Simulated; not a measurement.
# LiTaO2: what a guessed cell relaxes into, part 2 of 3

Where does this trial cell of LiTaO2 go when cell and atoms are let free?

DFT PBE, scalar-relativistic, plane waves, PAW.

### Step 5. Full relaxation

The end of the coarse run is made exact in the group found at a tolerance of 0.06 Å and reduced to its primitive cell.

input.yaml reads:

```yaml
crystal:
  lattice:
    - [3.3914432781, 0.0, 0.0]
    - [-1.695721639, 2.9370760343, 0.0]
    - [0.0, 0.0, 5.0944443267]
  atoms:
    - { symbol: Li, position: [0.0, 0.0, 0.0] }
    - { symbol: Ta, position: [0.0, 0.0, 0.5], spin: 0.96 }
    - { symbol: O, position: [0.3333333333, 0.6666666667, 0.0] }
    - { symbol: O, position: [0.6666666667, 0.3333333333, 0.0] }
basis:
  ecutwfc: 420
kpoints:
  mp_grid: { grid: [18, 18, 10] }
hamiltonian:
  xc: pbe
scf:
  occupations: { method: gaussian, width: 0.1 }
output:
  forces: true
  stress: true
  eigenvalues: true
  populations: true
  write_density: true
  write_potential: true
  elf: true
  volumetric_format: npy
magnetization:
  spin_polarized: true
relax:
  adjacent_minimum: "off"
  f_tol: 0.01
  max_steps: 80
  cell: { stress_tol: 0.05 }
```

Launch:

```console
> dft run input.yaml --threads 1 --pin off --max-ram 2048MiB --backend cpu --events-out ev --progress --plain --runs-dir out
```

What it wrote:

```text
Warning: RAYON_NUM_THREADS=1 ignored (pool sized by the plan → 1); use --threads N
[... 10 set-up lines as earlier in the session ...]
Crystal: 4 atoms, lattice volume = 50.745 Å³
Basis set: ecut = 420 eV, 989 PW (Γ), exchange–correlation on 48×48×72 points (8 copies of the dense FFT grid, shifted against one another)
Bands: 19, of which v1, the nominal top of the filled ones, is band 14 counted from 1 (13 counted from 0)
[... 2 set-up lines as earlier in the session ...]
Magnetic group: BNS 191.233 (UNI 1463), of the structure as read, at distance tolerance 3.7e-5 Å
k-points: 222 of 3240
[... 7 set-up lines as earlier in the session ...]
Initial density: superposition of atomic densities (chi_scale 0.1, normalization cell, long waves kept (reshape's long-wave potential 0.24 eV rms))
Starting moments: Σ|m| = 0.96 μB on 1 of 4 sites
[... 2 set-up lines as earlier in the session ...]
SCF iter   1: F=—  HF=-11268.007173 eV  |F-HF|=—  |Δ(HF+E_count)|=         —  Δρ=1.32e-1 (↑1.29e-1 ↓1.32e-1)  dr2=7.97e1  dr2_m=8.79e-3  M=0.748 μB ∫|m|=0.755 μB  β_m=0.30  ethr=3.10e-3  ⟨swp⟩=5.4  Hψ=36267  notcnv=0
Mixer restart at iter 1: flushing history
preconditioner: auto → Kerker (q_TF=auto, 2.471 Å⁻¹)  [metal: Δε(μ)=0.002 eV  Ē_g=7.174 eV  σ=0.100 eV  W_gap=0.01  n_scr=22 (ndim 8)  ℏωp=22.1 eV  f_vac=0.000  D(μ)=4.44/eV (n_scr^D=54)]
spin=Collinear: Kerker preconditioning applied to the charge; magnetization (m = ρ↑ − ρ↓) channel mixes plain (no charge-response kernel on spin).
SCF iter   2: F=—  HF=-11262.970754 eV  |F-HF|=—  |Δ(HF+E_count)|=    5.04e0  Δρ=2.88e-2 (↑2.83e-2 ↓2.88e-2)  dr2=4.24e0  dr2_m=6.90e-3  M=0.832 μB ∫|m|=0.863 μB  β_m=0.32  ethr=3.10e-3  ⟨swp⟩=3.0  Hψ=19467  notcnv=0  defer=109
SCF iter   3: F=—  HF=-11262.536074 eV  |F-HF|=—  |Δ(HF+E_count)|=   4.35e-1  Δρ=2.10e-2 (↑2.08e-2 ↓2.10e-2)  dr2=1.03e0  dr2_m=2.92e-3  M=0.919 μB ∫|m|=0.930 μB  β_m=0.65  ethr=3.10e-3  ⟨swp⟩=1.6  Hψ=12363  notcnv=0  defer=77
SCF iter   4: F=—  HF=-11262.487441 eV  |F-HF|=—  |Δ(HF+E_count)|=   4.86e-2  Δρ=1.00e-2 (↑1.00e-2 ↓8.13e-3)  dr2=1.79e-1  dr2_m=5.69e-3  M=1.088 μB ∫|m|=1.093 μB  β_m=0.63  ethr=3.10e-3  ⟨swp⟩=2.0  Hψ=15422  notcnv=0  defer=94
SCF iter   5: F=—  HF=-11262.505934 eV  |F-HF|=—  |Δ(HF+E_count)|=         —  Δρ=6.57e-3 (↑6.12e-3 ↓6.57e-3)  dr2=3.27e-2  dr2_m=1.28e-2  M=1.308 μB ∫|m|=1.322 μB  β_m=0.63  ethr=6.38e-4  ⟨swp⟩=1.7  Hψ=10075  notcnv=0  defer=90
Mixer restart at iter 5: flushing history
SCF iter   6: F=—  HF=-11262.523437 eV  |F-HF|=—  |Δ(HF+E_count)|=   1.75e-2  Δρ=5.70e-3 (↑5.70e-3 ↓3.30e-3)  dr2=9.30e-3  dr2_m=6.89e-3  M=1.346 μB ∫|m|=1.399 μB  β_m=0.81  ethr=1.17e-4  ⟨swp⟩=2.3  Hψ=13859  notcnv=0  defer=93
SCF iter   7: F=—  HF=-11262.531383 eV  |F-HF|=—  |Δ(HF+E_count)|=   7.95e-3  Δρ=4.39e-3 (↑2.59e-3 ↓4.39e-3)  dr2=2.12e-2  dr2_m=3.03e-3  M=1.393 μB ∫|m|=1.487 μB  β_m=0.91  ethr=3.32e-5  ⟨swp⟩=2.0  Hψ=14467  notcnv=0  defer=96
SCF iter   8: F=—  HF=-11262.533215 eV  |F-HF|=—  |Δ(HF+E_count)|=   1.83e-3  Δρ=2.58e-3 (↑2.58e-3 ↓1.11e-3)  dr2=4.34e-3  dr2_m=1.29e-3  M=1.385 μB ∫|m|=1.602 μB  β_m=0.95  ethr=3.32e-5  ⟨swp⟩=2.0  Hψ=14373  notcnv=0  defer=121
SCF iter   9: F=—  HF=-11262.533903 eV  |F-HF|=—  |Δ(HF+E_count)|=   6.88e-4  Δρ=9.08e-4 (↑9.08e-4 ↓5.70e-4)  dr2=7.84e-5  dr2_m=2.50e-4  M=1.370 μB ∫|m|=1.612 μB  β_m=0.98  ethr=1.55e-5  ⟨swp⟩=1.7  Hψ=11837  notcnv=0  defer=117
SCF iter  10: F=—  HF=-11262.534183 eV  |F-HF|=—  |Δ(HF+E_count)|=   2.80e-4  Δρ=1.48e-4 (↑1.48e-4 ↓1.21e-4)  dr2=2.03e-6  dr2_m=7.43e-6  M=1.364 μB ∫|m|=1.651 μB  β_m=0.99  ethr=2.80e-7  ⟨swp⟩=2.0  Hψ=14232  notcnv=0  defer=117
SCF iter  11: F=—  HF=-11262.534224 eV  |F-HF|=—  |Δ(HF+E_count)|=   4.08e-5  Δρ=2.98e-5 (↑2.98e-5 ↓1.37e-5)  dr2=1.33e-6  dr2_m=7.69e-8  M=1.362 μB ∫|m|=1.659 μB  β_m=0.99  ethr=7.25e-9  ⟨swp⟩=2.1  Hψ=14906  notcnv=0  defer=117
SCF iter  12: F=—  HF=-11262.534224 eV  |F-HF|=—  |Δ(HF+E_count)|=   1.34e-7  Δρ=6.44e-6 (↑6.44e-6 ↓5.55e-6)  dr2=2.27e-8  dr2_m=1.19e-8  M=1.362 μB ∫|m|=1.659 μB  β_m=1.00  ethr=4.77e-9  ⟨swp⟩=1.7  Hψ=9289  notcnv=0  defer=117
SCF iter  13: F=—  HF=-11262.534224 eV  |F-HF|=—  |Δ(HF+E_count)|=   3.53e-8  Δρ=2.19e-6 (↑2.06e-6 ↓2.19e-6)  dr2=1.62e-8  dr2_m=1.53e-10  M=1.362 μB ∫|m|=1.659 μB  β_m=1.00  ethr=8.10e-11  ⟨swp⟩=2.0  Hψ=14294  notcnv=0  defer=117
SCF iter  14: F=-11262.534224 eV  HF=-11262.534224 eV  |F-HF|=3.37e-10  |Δ(HF+E_count)|=  6.97e-10  Δρ=6.25e-7 (↑6.25e-7 ↓3.19e-7)  dr2=4.83e-10  dr2_m=5.74e-11  M=1.362 μB ∫|m|=1.659 μB  ethr=5.79e-11  ⟨swp⟩=6.5  Hψ=42723  notcnv=0
SCF 1 converged in 14 iterations: F = -11262.534224 eV  dr2 = 4.83e-10
relax step   1: F+E_penalty+E_count = -11262.53422398 eV  Δ(F+E_penalty+E_count) = +0.000e0 eV  max|allowed force component| = 6.939e-17 eV/Å  Δτ_max = 0.0000 Å  P = +0.139 GPa  Ω = 50.745 Å³  (14 SCF iters, dr2 threshold 1.00e-7 eV, accepted)
[... 19 lines left out ...]
relax step   2: F+E_penalty+E_count = -11262.53459818 eV  Δ(F+E_penalty+E_count) = -3.742e-4 eV  max|allowed force component| = 9.946e-17 eV/Å  Δτ_max = 0.0000 Å  P = -0.143 GPa  Ω = 51.119 Å³  energy of the carried Pulay correction = -1.316e-3 eV  (10 SCF iters, dr2 threshold 4.00e-7 eV, accepted)
[... 11 lines left out ...]
relax step   3: F+E_penalty+E_count = -11262.53462637 eV  Δ(F+E_penalty+E_count) = -2.820e-5 eV  max|allowed force component| = 1.295e-16 eV/Å  Δτ_max = 0.0000 Å  P = -0.028 GPa  Ω = 51.159 Å³  energy of the carried Pulay correction = -1.527e-3 eV  (7 SCF iters, dr2 threshold 2.63e-7 eV, accepted)
[... 17 lines left out ...]
relax step   4: F+E_penalty+E_count = -11262.53641775 eV  Δ(F+E_penalty+E_count) = -1.791e-3 eV  max|allowed force component| = 1.087e-16 eV/Å  Δτ_max = 0.0000 Å  P = +0.028 GPa  Ω = 51.159 Å³  stress off target by 1.47e-1 GPa  SCF on the basis re-selected at this cell (its energy is not comparable with the rows above)  (13 SCF iters)
[... 12 lines left out ...]
relax step   5: F+E_penalty+E_count = -11262.53620173 eV  Δ(F+E_penalty+E_count) = +2.160e-4 eV  max|allowed force component| = 1.850e-16 eV/Å  Δτ_max = 0.0000 Å  P = -0.001 GPa  Ω = 51.231 Å³  energy of the carried Pulay correction = -2.637e-4 eV  (7 SCF iters, dr2 threshold 5.41e-8 eV, accepted)
[... 12 lines left out ...]
relax step   6: F+E_penalty+E_count = -11262.53647199 eV  Δ(F+E_penalty+E_count) = -2.703e-4 eV  max|allowed force component| = 1.989e-16 eV/Å  Δτ_max = 0.0000 Å  P = +0.003 GPa  Ω = 51.231 Å³  stress off target by 2.21e-2 GPa  SCF on the basis re-selected at this cell (its energy is not comparable with the rows above)  (9 SCF iters)
basis re-selected at this cell: Δ(F+E_penalty+E_count) = -2.703e-4 eV, ΔP = +0.004 GPa vs the last step (what re-selecting the basis moved, of the pressure what is left beyond the Pulay correction that the steps carried, after the strain that the cell walked since its last selection, with what the two solves' SCF thresholds leave and, on support functions, any second-order correction that the steps lacked; it is no measure of the basis error at this ecutwfc). This SCF's stress stands 2.21e-2 GPa from its target on what of the cell is left free (relax.cell.stress_tol is 5.00e-2 GPa) and its largest allowed force component is 1.99e-16 eV/Å (relax.f_tol is 1.00e-2 eV/Å): within both
SCF converged after 9 iterations
Magnetization: 1.3351 μB (14.6675 up, 13.3325 down)
Absolute magnetization: 1.7089 μB (∫|ρ↑−ρ↓|, with the PAW one-centre terms)
Spin contamination: 0.1656 ħ² per cell (⟨S²⟩ above its minimum at these occupations)
Per-site moments (μB) at R_I (Å): [(0.02180663126459208, 0.8062180701318468), (0.8216394541220529, 1.0646747910712058), (-0.08476781521570216, 0.8062180701318468), (-0.08476781521570212, 0.8062180701318468)]
Free energy (F): -11262.536472 eV
Harris-Foulkes:  -11262.536472 eV  (|F-HF|=1.64e-11)
Internal energy: -11262.519218 eV  (E = F + TS)
E sigma→0 (E₀):  -11262.527845 eV
Entropy (-TS):   -0.017254 eV (-4.313 meV/atom)
Fermi energy:    9.056929 eV
--- Per-component energies (eV) ---
  E_band       = -297.756048
  E_kinetic    = 726.208407
  E_local      = -1540.190842  (includes V_loc(G=0)·N_el)
  E_nonlocal   = 77.445940
  E_hartree    = 514.710314
  E_xc         = -371.787373
  E_vxc        = -399.543668  (∫ρ·V_xc dr)
  E_paw        = -8729.247095  (= ΣΔE_a)
  E_vpaw       = -191.101018  (= ΣTr[D̂ρ^β])
  E_aug_tail   = 0.004558  (compensation charges beyond the density's cutoff)
  E_ewald      = -1939.663127
  E_smearing   = -0.017254  (= −TS)
  E_closure    = 0.000000  (closes the sum)
  Σ components = -11262.536472   (vs F -11262.536472, Δ=0.00e0)
--- Forces (eV/Å), atoms counted from 1 ---
  atom   1  Li     0.00000000     0.00000000     0.00000000
  atom   2  Ta    -0.00000000     0.00000000     0.00000000
  atom   3  O     -0.00000000     0.00000000    -0.00000000
  atom   4  O      0.00000000    -0.00000000     0.00000000
  max |Σ_I F_I| component: 2.78e-17 eV/Å
--- Stress (GPa, compression-positive) ---
       -0.006561       0.000000       0.000000
       -0.000000      -0.006561       0.000000
        0.000000       0.000000       0.022137
  P = ⅓ Tr σ = 0.0030 GPa (0.030 kbar)
--- Band table (eV; the first three rows and the last of 444) ---
  k-point 0 ↑: bands = ["-60.3187", "-35.3503", "-27.0767", "-26.5453", "-26.5453", "-10.9763", "-5.4562", "3.5768", "4.1614", "4.2165", "4.2165", "8.0891", "8.2272", "8.2272", "8.5922", "9.0308", "9.0308", "10.2596", "10.2596"]
  k-point 1 ↑: bands = ["-60.3187", "-35.3504", "-27.0762", "-26.5453", "-26.5453", "-10.9741", "-5.4561", "3.2112", "4.2180", "4.2180", "4.5600", "8.1485", "8.2010", "8.2010", "8.5893", "9.0240", "9.0240", "10.2998", "10.2998"]
  k-point 2 ↑: bands = ["-60.3187", "-35.3508", "-27.0751", "-26.5453", "-26.5453", "-10.9683", "-5.4560", "2.7356", "4.2231", "4.2231", "5.1080", "8.1351", "8.1351", "8.3468", "8.5816", "9.0061", "9.0061", "10.4010", "10.4010"]
  k-point 221 ↓: bands = ["-59.8496", "-35.3040", "-26.2210", "-26.1362", "-26.1362", "-9.0228", "-9.0228", "2.4890", "5.7866", "5.7866", "6.7390", "6.7390", "9.4675", "9.5391", "9.5391", "9.7286", "9.7286", "10.9826", "12.7449"]
--- Relaxed structure (4 steps of the walk, 4 accepted, 2 SCFs on fresh bases) ---
  F+E_penalty+E_count = -11262.53647199 eV   max|allowed force component| = 1.989e-16 eV/Å   (the final SCF, on the basis selected at the relaxed cell)
  cell:  # Å, volume = 51.2309 Å³
    - [3.385237962299363, -2.881480308123752e-11, 7.18075941900568e-19]
    - [-1.6926189811247274, 2.9317020732211234, -3.5903797094499033e-19]
    - [1.078655194381533e-18, 7.508781286151004e-34, 5.162059593072512]
  atoms:
    - { symbol: Li, position: [5.753510400018718e-37, 7.923408595038153e-35, 0.0] }
    - { symbol: Ta, position: [0.0, -1.9398690008570217e-34, 0.5] }
    - { symbol: O, position: [0.33333333333333326, 0.6666666666666667, 3.5986927642353247e-35] }
    - { symbol: O, position: [0.6666666666666666, 0.3333333333333333, -1.2037062152420224e-35] }
--- Löwdin populations: 4 sites ---
  site symbol       q [e]    m [muB]
     0     Li      2.3405     0.0230
     1     Ta     12.4489     1.4668
     2      O      6.5095    -0.0944
     3      O      6.5095    -0.0944
  spilling = 0.006837 (of n_electrons = 28.000000)
```

Run time: 2.8 min. Hardware: 1 thread of Arm Neoverse V1, shared host; peak memory 0.6 GiB.

Relaxation path:

| step | E - E(step 1) (eV/cell) | largest force component (eV/Å) | pressure (GPa) | volume (Å³) |
| --- | --- | --- | --- | --- |
| 1 | 0.0000 | 0.0000 | 0.14 | 50.75 |
| 2 | -0.0004 | 0.0000 | -0.14 | 51.12 |
| 3 | -0.0004 | 0.0000 | -0.03 | 51.16 |
| 4 | -0.0022 | 0.0000 | 0.03 | 51.16 |
| 5 | -0.0020 | 0.0000 | 0.00 | 51.23 |
| 6 | -0.0022 | 0.0000 | 0.00 | 51.23 |

Step 1 is the start. Steps 4, 6 each repeat the geometry before them on a plane-wave basis chosen anew, so the energy can jump there without any move.

|  | before | after | change |
| --- | --- | --- | --- |
| a (Å) | 3.391 | 3.385 | -0.2 % |
| b (Å) | 3.391 | 3.385 | -0.2 % |
| c (Å) | 5.094 | 5.162 | +1.3 % |
| volume (Å³/atom) | 12.69 | 12.81 | +1.0 % |
| shortest distance (Å) | 1.958 | 1.954 | -0.2 % |
| space group (0.01 Å) | P6/mmm | P6/mmm | same |

The run keeps the 24 symmetry operations of the start, so it could not have lowered the symmetry.

By site:

```tsv
atom	moment in the atom's sphere (μB)	Löwdin electrons
Li1	0.02	2.34
Ta2	0.82	12.45
O3	-0.08	6.51
O4	-0.08	6.51
```

The Löwdin counts miss 0.19 of the 28 electrons, which the atomic orbitals do not span, so they are no charges.

Density in a lattice plane of the grid's cell (edges 3.39 and 3.39 Å, at 0.000 of the third edge), which holds Li and O.

Ten even steps from '0' (0.19 e/Å³) to '9' (9.50 e/Å³):
```
752000000000000000001357
320000000011000000001234
100000011222110000000111
000000123443210000000000
000001345654310000000000
000013467764210000000000
000124677653100000000000
000124566532100000000000
000123444311000001111000
000122322100000122322100
000011110000011344432100
000000000000123566542100
000000000000135677642100
000000000001246776431000
000000000001345654310000
000000000001234432100000
111100000001122211000000
343210000000011000000002
775310000000000000000025
985200000000000000000258
```
Columns run along the first of these edges and rows up along the second, over one cell in 24 and 20 even steps from the bottom left corner. Atoms in the plane (fractional): Li at (0.00, 0.00), O at (0.33, 0.67), O at (0.67, 0.33).

ELF in the same plane.

Ten even steps from '0' (0.04) to '9' (0.98):
```
985200122333332210002799
742002345566655420002688
310024677777777531001344
001256777777777530000000
002577776567777520000000
014677654457776310111111
124777533467763212344431
125776655677531235666542
135777767775322467777642
135777777653235677777753
124677776422357776777753
124566653213577655667752
113444321236776433577742
011111101367775445677641
000000002577776567777520
000000003577777777765210
344310013577777777642001
788620002455666554320024
999720001223333322100258
998510001111111110001589
```
Columns run along the first of these edges and rows up along the second, over one cell in 24 and 20 even steps from the bottom left corner. Atoms in the plane (fractional): Li at (0.00, 0.00), O at (0.33, 0.67), O at (0.67, 0.33).

Both are smooth fields of the valence electrons: close to the nuclei they are not physical.

Spin density (up less down) in a lattice plane of the grid's cell (edges 3.39 and 3.39 Å, at 0.000 of the third edge), which holds Li and O.

Ten even steps from '0' (-0.17 e/Å³) to '9' (0.01 e/Å³):
```
999999999999999999999999
999999888888888899999999
999988876656678889999999
999887653323567889999999
999876411001468899999999
998864100002478899999999
998752000004688999888899
998752000136889988888889
998753112468999887667889
998764445789998754446789
998876678899986421135789
998888888998863100025789
999888899988640000025789
999999999887420000146889
999999999886410011467899
999999998876532335678899
999999998887665667888999
999999999888888888899999
999999999999999999999999
999999999999999999999999
```
Columns run along the first of these edges and rows up along the second, over one cell in 24 and 20 even steps from the bottom left corner. Atoms in the plane (fractional): Li at (0.00, 0.00), O at (0.33, 0.67), O at (0.67, 0.33).

Maxima of ELF outside the ion cores: 0.86 beside O, off the lines to its neighbours, 0.6 Å from O; 0.62 between the atoms, 1.9 Å from Ta.

### Step 6. A further run, with the input changed

input.yaml reads:

```yaml
crystal:
  lattice:
    - [3.3852379623, 0.0, 0.0]
    - [-1.6926189811, 2.9317020732, 0.0]
    - [0.0, 0.0, 5.1620595931]
  atoms:
    - { symbol: Li, position: [0.0, 0.0, 0.0] }
    - { symbol: Ta, position: [0.0, 0.0, 0.5], spin: 0.96 }
    - { symbol: O, position: [0.3333333333, 0.6666666667, 0.0] }
    - { symbol: O, position: [0.6666666667, 0.3333333333, 0.0] }
basis:
  ecutwfc: 420
kpoints:
  mp_grid: { grid: [18, 18, 10] }
hamiltonian:
  xc: pbe
scf:
  occupations: { method: gaussian, width: 0.1 }
  max_iter: 1
output:
  forces: true
  eigenvalues: true
  stress: true
magnetization:
  spin_polarized: true
```

Launch:

```console
> dft run input.yaml --threads 1 --pin off --max-ram 2048MiB --backend cpu --events-out ev --progress --plain --runs-dir out
```

What it wrote:

```text
Warning: RAYON_NUM_THREADS=1 ignored (pool sized by the plan → 1); use --threads N
[... 10 set-up lines as earlier in the session ...]
Crystal: 4 atoms, lattice volume = 51.231 Å³
Basis set: ecut = 420 eV, 1001 PW (Γ), exchange–correlation on 48×48×72 points (8 copies of the dense FFT grid, shifted against one another)
Bands: 19, of which v1, the nominal top of the filled ones, is band 14 counted from 1 (13 counted from 0)
[... 2 set-up lines as earlier in the session ...]
Magnetic group: BNS 191.233 (UNI 1463), of the structure as read, at distance tolerance 3.7e-5 Å
k-points: 222 of 3240
[... 7 set-up lines as earlier in the session ...]
Initial density: superposition of atomic densities (chi_scale 0.1, normalization cell, long waves kept (reshape's long-wave potential 0.27 eV rms))
Starting moments: Σ|m| = 0.96 μB on 1 of 4 sites
[... 2 set-up lines as earlier in the session ...]
SCF iter   1: F=—  HF=-11268.463563 eV  |F-HF|=—  |Δ(HF+E_count)|=         —  Δρ=1.37e-1 (↑1.28e-1 ↓1.37e-1)  dr2=8.43e1  dr2_m=4.63e-2  M=0.404 μB ∫|m|=0.405 μB  β_m=0.30  ethr=3.10e-3  ⟨swp⟩=4.0  Hψ=80537  notcnv=0
Mixer restart at iter 1: flushing history
preconditioner: auto → Kerker (q_TF=auto, 2.467 Å⁻¹)  [metal: Δε(μ)=0.001 eV  Ē_g=7.139 eV  σ=0.100 eV  W_gap=0.01  n_scr=22 (ndim 8)  ℏωp=22.0 eV  f_vac=0.000  D(μ)=3.91/eV (n_scr^D=42)]
spin=Collinear: Kerker preconditioning applied to the charge; magnetization (m = ρ↑ − ρ↓) channel mixes plain (no charge-response kernel on spin).
Error: did not converge after 1 iterations: dr2 = 8.43e1 (threshold 1.00e-7), under the density mixer `msr1`, which `scf.mixing.algorithm: auto` chose by the deck's other keys (type `scf.mixing.algorithm: msr1` to keep it); raise `scf.max_iter`, which need not help a stalled SCF, or adjust the mixing (`scf.mixing`) or, under a smearing, its width (`scf.occupations.width`, in either direction: another width is another result); this SCF holds its density and magnetisation to the symmetry operations that it keeps, and cannot end on a state that breaks one of them: if the state sought breaks one, re-run with `crystal.symmetry.detect: false`, without `crystal.symmetry.time_reversal: true`, on a non-collinear deck whose state breaks time reversal, with `crystal.symmetry.time_reversal: false` beside it (there exact exchange or a DFT+U term alone can polarise the run; a magnetic state wants starting moments), where the deck allows it (that run may end on another state, and need not converge either); the iterations of this SCF solved its open shells (`scf.mixing.spin_hold`): under `scf.lower_state_search: off` none does, but the run then seeks no lower state either and can end higher; this run sums exchange and correlation on more points than the dense box has (`basis.xc_grid`), where a deck that converges on the dense box may not converge: try another level (where the key is left out runs that use forces, runs that use the stress, dielectric runs by a finite field, finite-displacement phonons, runs of phonons.displacement_patterns under a GGA or a meta-GGA, phonons by method: dfpt, dielectric runs by the response, runs on support functions, runs on PAW files under a meta-GGA or a hybrid on one, runs at kind: all_electron or under a hybrid on a GGA, runs under a text's formulas of a gradient, and runs on PAW files that evaluate rPW86 or Becke's exchange or LYP's correlation can take a finer level, which can go by the root key accuracy; a number is taken as typed), or, where it is served, `1`, the dense box, on which forces and the stress change with where the atoms sit on the grid; a lower level also moves a field's Born charges, by the response (dielectric, § Limitations, in the input reference) or by a finite field; under a meta-GGA, try another mixer (`scf.mixing.algorithm: anderson` or `broyden`); mind that the stability of the state on which such a run converges can go unchecked at the default of `scf.lower_state_search`; see `basis.xc_grid`, Limitations — the other mixer that `auto` picks from is left to try (`scf.mixing.algorithm: broyden`); it can need more iterations, either can converge an SCF that the other leaves open, and the two can end on different states; the input reference at `scf.mixing.algorithm` says more, and from which start to try it
```

Run time: 8.8 s. Hardware: 1 thread of Arm Neoverse V1, shared host; peak memory 0.53 GiB.

Residual by cycle in both runs. The quantity is the density residual dr2, in eV.

```tsv
cycle	this run	step 5
1	84.3	79.7
2	-	4.24
3	-	1.03
5	-	0.0327
6	-	0.0093
7	-	0.0212
8	-	0.00434
9	-	7.8e-5
10	-	2.0e-6
12	-	2.3e-8
13	-	1.6e-8
14	-	4.8e-10
```

### Step 7. Reading the log

After 1 cycle the loop was ended unconverged. The density residual dr2 stood at 84.3 eV (threshold 1.0e-7). Its last energy is not a result.

In the input, scf.max_iter is 1. The cap on SCF cycles is too low for this system: the loop was cut off before the input and output densities agreed.

What to do: delete scf.max_iter (the default then holds).

[end of part 2 of 3]
